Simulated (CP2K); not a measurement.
# PM6 run of C2H8B2FN (SMILES BCN(C)BF)

Aim: the vertical singlet–triplet gap of C2H8B2FN at PM6, from 2 runs. 

The calculation is run with CP2K 2026.2.

2 further runs of the same task are left out: 1 that didn't finish, 1 set aside as unsound or not needed.

## Step 1: The structure to begin with

C2H8B2FN: 14 atoms, total charge 0, spin state singlet. SMILES: `BCN(C)BF`. Geometry: a rough force-field guess. This is one conformer, not always the lowest.

Bond lengths: B1–C2 1.568 Å, C2–N3 1.450 Å, N3–C4 1.512 Å, N3–B5 1.556 Å, B5–F6 1.470 Å, B1–H7 1.226 Å, B1–H8 1.121 Å, C2–H9 1.076 Å, C2–H10 1.117 Å, C4–H11 1.045 Å, C4–H12 1.150 Å, C4–H13 1.040 Å, B5–H14 1.142 Å. Some angles: B1–C2–N3 108.7°, C2–N3–C4 113.1°, C2–N3–B5 109.8°, C4–N3–B5 103.7°, N3–B5–F6 119.3°, B1–C2–H9 110.4°, B1–C2–H10 108.1°, N3–C2–H9 111.2°, N3–C2–H10 109.8°, C2–B1–H7 116.6°.

## Step 2: Energy and gradient at PM6

mol.inp reads:

```
&GLOBAL
   PROJECT_NAME mol
   RUN_TYPE ENERGY_FORCE
   PRINT_LEVEL MEDIUM
&END GLOBAL

&FORCE_EVAL
   METHOD Quickstep
   &DFT
      &QS
         METHOD PM6
         EPS_DEFAULT 1.0E-10
         &SE
            &COULOMB
               CUTOFF [angstrom] 50
               RC_RANGE [angstrom] 0
            &END COULOMB
            &EXCHANGE
               CUTOFF [angstrom] 50
               RC_RANGE [angstrom] 0
            &END EXCHANGE
         &END SE
      &END QS
      &POISSON
         PERIODIC NONE
         POISSON_SOLVER ANALYTIC
      &END POISSON
      &SCF
         SCF_GUESS ATOMIC
         EPS_SCF 1.0E-07
         MAX_SCF 50
         &OT
            MINIMIZER DIIS
            PRECONDITIONER FULL_ALL
         &END OT
         &OUTER_SCF
            EPS_SCF 1.0E-07
            MAX_SCF 8
         &END OUTER_SCF
      &END SCF
      &PRINT
         &MOMENTS
            PERIODIC F
            REFERENCE COM
            MAX_MOMENT 1
         &END MOMENTS
         &MO_CUBES
            NLUMO 5
            NHOMO -1
            WRITE_CUBE F
         &END MO_CUBES
         &HIRSHFELD OFF
         &END HIRSHFELD
      &END PRINT
   &END DFT
   &SUBSYS
      &CELL
         ABC 17.1 15.9 15.5
         PERIODIC NONE
      &END CELL
      &COORD
         UNIT bohr
         B     -3.7717044    -0.4435187    -1.1368592
         C     -1.1430953     0.9191628    -1.2481641
         N      0.2830810     0.2611602     0.9972085
         C      1.6383926    -2.2434829     0.7687406
         B      2.4585337     2.1983184     1.3999091
         F      2.5070996     3.7237053     3.7216266
         H     -5.6472576     0.9180290    -1.1275996
         H     -4.0022510    -2.5471618    -1.2336132
         H     -0.1404067     0.3896615    -2.9358785
         H     -1.4836240     3.0014520    -1.2935175
         H      2.7642914    -2.3719842    -0.8490539
         H      0.0483770    -3.7142567     0.6032006
         H      2.4887693    -2.6970171     2.4823442
         H      3.9752279     2.5507523    -0.0935414
      &END COORD
      &TOPOLOGY
         &CENTER_COORDINATES
         &END CENTER_COORDINATES
      &END TOPOLOGY
   &END SUBSYS
   &PRINT
      &FORCES ON
      &END FORCES
   &END PRINT
&END FORCE_EVAL
```

Run with:

```sh
$ OMP_NUM_THREADS=1 cp2k.psmp -i mol.inp > mol.out 2>&1
```

Standard output:

```text
CP2K| version string:                                       CP2K version 2026.2
[...]
 GLOBAL| Method name                                                        CP2K
[...]
 GLOBAL| Run type                                                   ENERGY_FORCE
[...]
                             - Atoms:                                         14
[...]
                             - Spherical basis functions:                     32
[...]
 Number of electrons:                                                         34
[...]
     1 OT DIIS     0.15E+00    0.0     0.35195018       -32.5115745777 -3.25E+01
[...]
    11 OT DIIS     0.15E+00    0.0     0.00000004       -40.9803418681 -3.42E-12
  *** SCF run converged in    11 steps ***
  Core-core repulsion energy [eV]:                           2703.82931533294686
  Core Hamiltonian energy [eV]:                             -1798.37424744872715
  Two-electron integral energy [eV]:                        -4041.17376206041490
  Electronic energy [eV]:                                   -3818.96112847893437
  Total energy [eV]:                                        -1115.13181314598773
  Atomic reference energy [eV]:                              1112.94536212636604
  Heat of formation [kcal/mol]:                               -50.42076231491907
[...]
 SE_DIPOLE| Moment [Debye]         -0.77629864       1.51128914       3.02306784
 SE_DIPOLE| Derivative [a.u.]       0.00000000       0.00000000       0.00000000
 *** WARNING in qs_scf_post_se.F:140 :: Printing of MO cube files not ***
 *** implemented for Semi-Empirical method.                           ***
 ENERGY| Total FORCE_EVAL ( QS ) energy [hartree]            -40.980341868107857
 FORCES| Atomic forces [hartree/bohr]
 FORCES|   Atom     x               y               z               |f|
 FORCES|      1 -2.93340428E-02  4.43435316E-02 -5.66131682E-04   5.31710012E-02
 FORCES|      2  9.96332173E-04  1.81521449E-02 -3.34580510E-03   1.84847898E-02
 FORCES|      3  3.54657535E-02  6.26671031E-03  4.08029562E-02   5.44240073E-02
 FORCES|      4 -5.80349565E-02  7.08700991E-03 -5.07435497E-03   5.86858669E-02
 FORCES|      5 -3.89250022E-02  1.86621243E-02  6.32307651E-02   7.65608276E-02
 FORCES|      6 -4.07929679E-03 -4.64949927E-02 -6.47492935E-02   7.98178928E-02
 FORCES|      7  1.73345849E-02 -1.23203851E-02  5.38024379E-04   2.12736737E-02
 FORCES|      8 -2.46969094E-04 -3.74807393E-02  7.32098447E-04   3.74887020E-02
 FORCES|      9  2.45375744E-03 -1.16546266E-03 -2.27281698E-02   2.28899308E-02
 FORCES|     10  5.50527729E-04 -1.34875423E-03 -1.48870851E-03   2.08289985E-03
 FORCES|     11  1.98449639E-02 -5.99279730E-03 -1.81948105E-02   2.75823737E-02
 FORCES|     12  1.33644950E-02  7.70400815E-03 -1.01289215E-03   1.54592180E-02
 FORCES|     13  1.91126858E-02 -5.25773224E-03  2.41274741E-02   3.12261671E-02
[...]
```

Wall time 0.62 s (1 thread of Arm Neoverse V2, shared host).

## Step 3: The triplet at the same level

gas.inp reads:

```
&FORCE_EVAL
    METHOD Quickstep
    &DFT
        MULTIPLICITY 3
        UNRESTRICTED_KOHN_SHAM T
        # Quickstep
        &QS
            METHOD PM6
            EPS_DEFAULT 1.0E-10
            &SE
                &COULOMB
                    CUTOFF [angstrom] 50
                    RC_RANGE [angstrom] 0
                &END
                &EXCHANGE
                    CUTOFF [angstrom] 50
                    RC_RANGE [angstrom] 0
                &END
            &END
        &END
        # isolated system
        &POISSON
            PERIODIC NONE
            POISSON_SOLVER ANALYTIC
        &END
        &SCF
            SCF_GUESS ATOMIC
            EPS_SCF 1.0E-07
            MAX_SCF 50
            &OT
                MINIMIZER DIIS
                PRECONDITIONER FULL_ALL
            &END
            &OUTER_SCF
                EPS_SCF 1.0E-07
                MAX_SCF 10
            &END
        &END
        # extra output
        &PRINT
            &MOMENTS
                PERIODIC F
                REFERENCE COM
                MAX_MOMENT 1
            &END
            &MO_CUBES
                NLUMO 5
                NHOMO -1
                WRITE_CUBE F
            &END
            &HIRSHFELD OFF
            &END
        &END
    &END
    &SUBSYS
        &CELL
            ABC 17.1 15.9 15.5
            PERIODIC NONE
        &END
        &COORD
            UNIT bohr
            B     -3.7717044    -0.4435187    -1.1368592
            C     -1.1430953     0.9191628    -1.2481641
            N      0.2830810     0.2611602     0.9972085
            C      1.6383926    -2.2434829     0.7687406
            B      2.4585337     2.1983184     1.3999091
            F      2.5070996     3.7237053     3.7216266
            H     -5.6472576     0.9180290    -1.1275996
            H     -4.0022510    -2.5471618    -1.2336132
            H     -0.1404067     0.3896615    -2.9358785
            H     -1.4836240     3.0014520    -1.2935175
            H      2.7642914    -2.3719842    -0.8490539
            H      0.0483770    -3.7142567     0.6032006
            H      2.4887693    -2.6970171     2.4823442
            H      3.9752279     2.5507523    -0.0935414
        &END
        &TOPOLOGY
            &CENTER_COORDINATES
            &END
        &END
    &END
    &PRINT
        &FORCES ON
        &END
    &END
&END

&GLOBAL
    PROJECT_NAME gas
    RUN_TYPE ENERGY_FORCE
    PRINT_LEVEL MEDIUM
&END
```

Run with:

```sh
$ OMP_NUM_THREADS=1 cp2k.psmp -i gas.inp > gas.out 2>&1
```

Standard output:

```text
CP2K| version string:                                       CP2K version 2026.2
[...]
 GLOBAL| Method name                                                        CP2K
[...]
 GLOBAL| Run type                                                   ENERGY_FORCE
[...]
                             - Atoms:                                         14
[...]
                             - Spherical basis functions:                     32
[...]
 Number of electrons:                                                         18
[...]
     1 OT DIIS     0.15E+00    0.0     0.17438881       -32.4868636306 -3.25E+01
[...]
    29 OT DIIS     0.15E+00    0.0     0.00000008       -40.8798994236 -1.09E-10
  *** SCF run converged in    29 steps ***
  Core-core repulsion energy [eV]:                           2703.82931533294686
  Core Hamiltonian energy [eV]:                             -1787.89901610849870
  Two-electron integral energy [eV]:                        -4056.65786891659309
  Electronic energy [eV]:                                   -3816.22795056679570
  Total energy [eV]:                                        -1112.39863523384861
  Atomic reference energy [eV]:                              1112.94536212636604
  Heat of formation [kcal/mol]:                                12.60782265480257
[...]
 SE_DIPOLE| Moment [Debye]         -1.89121073       2.07317671       1.83179609
 SE_DIPOLE| Derivative [a.u.]       0.00000000       0.00000000       0.00000000
 *** WARNING in qs_scf_post_se.F:140 :: Printing of MO cube files not ***
 *** implemented for Semi-Empirical method.                           ***
 ENERGY| Total FORCE_EVAL ( QS ) energy [hartree]            -40.879899423654990
 FORCES| Atomic forces [hartree/bohr]
 FORCES|   Atom     x               y               z               |f|
 FORCES|      1 -2.03272445E-02  5.02336997E-02 -4.54762655E-03   5.43810846E-02
 FORCES|      2 -4.30350387E-02  1.65937674E-02  8.85891705E-03   4.69664570E-02
 FORCES|      3  7.87957209E-02  6.28223847E-03 -3.90582432E-02   8.81690338E-02
 FORCES|      4 -7.30235069E-02  4.98282740E-03  2.19859832E-02   7.64241100E-02
 FORCES|      5 -2.85289302E-02  1.18604624E-02  1.08846105E-01   1.13146122E-01
 FORCES|      6 -5.24460221E-03 -3.68633129E-02 -6.55184474E-02   7.53596486E-02
 FORCES|      7  1.83619373E-02 -1.16623147E-02  3.58188183E-03   2.20454123E-02
 FORCES|      8  1.06830011E-03 -3.77745542E-02 -6.23791592E-05   3.77897090E-02
 FORCES|      9  6.85945881E-03 -6.91890829E-03 -1.32238402E-02   1.64253894E-02
 FORCES|     10 -6.09761005E-04 -1.78918321E-03 -2.30186800E-03   2.97851999E-03
 FORCES|     11  1.72878995E-02 -1.70558349E-04 -1.90329547E-02   2.57129136E-02
 FORCES|     12  1.25999119E-02  4.84740066E-03 -2.97891120E-03   1.38249407E-02
 FORCES|     13  2.24332390E-02 -8.20087618E-03  2.40802284E-02   3.39169866E-02
[...]
```

Wall time 1.2 s (1 thread of Arm Neoverse V2, shared host).

## Step 4: Results

Level: PM6.

| quantity | value |
| --- | --- |
| singlet: total energy | -40.98034 Eh |
| singlet: dipole moment | 3.47 D |
| singlet: heat of formation at this unrelaxed shape | -50.4 kcal/mol |
| singlet: largest force on an atom | 4.104 eV/Å |
| triplet: total energy | -40.87990 Eh |
| triplet: dipole moment | 3.35 D |
| triplet: heat of formation at this unrelaxed shape | 12.6 kcal/mol |
| triplet: largest force on an atom | 5.818 eV/Å |
| vertical energy of the triplet above the singlet | 2.733 eV |

What this shows: At this shape the triplet lies 2.73 eV (63 kcal/mol) above the singlet. The largest force (singlet) is 4.10 eV/Å: the shape isn't a stationary point for this species at this level.
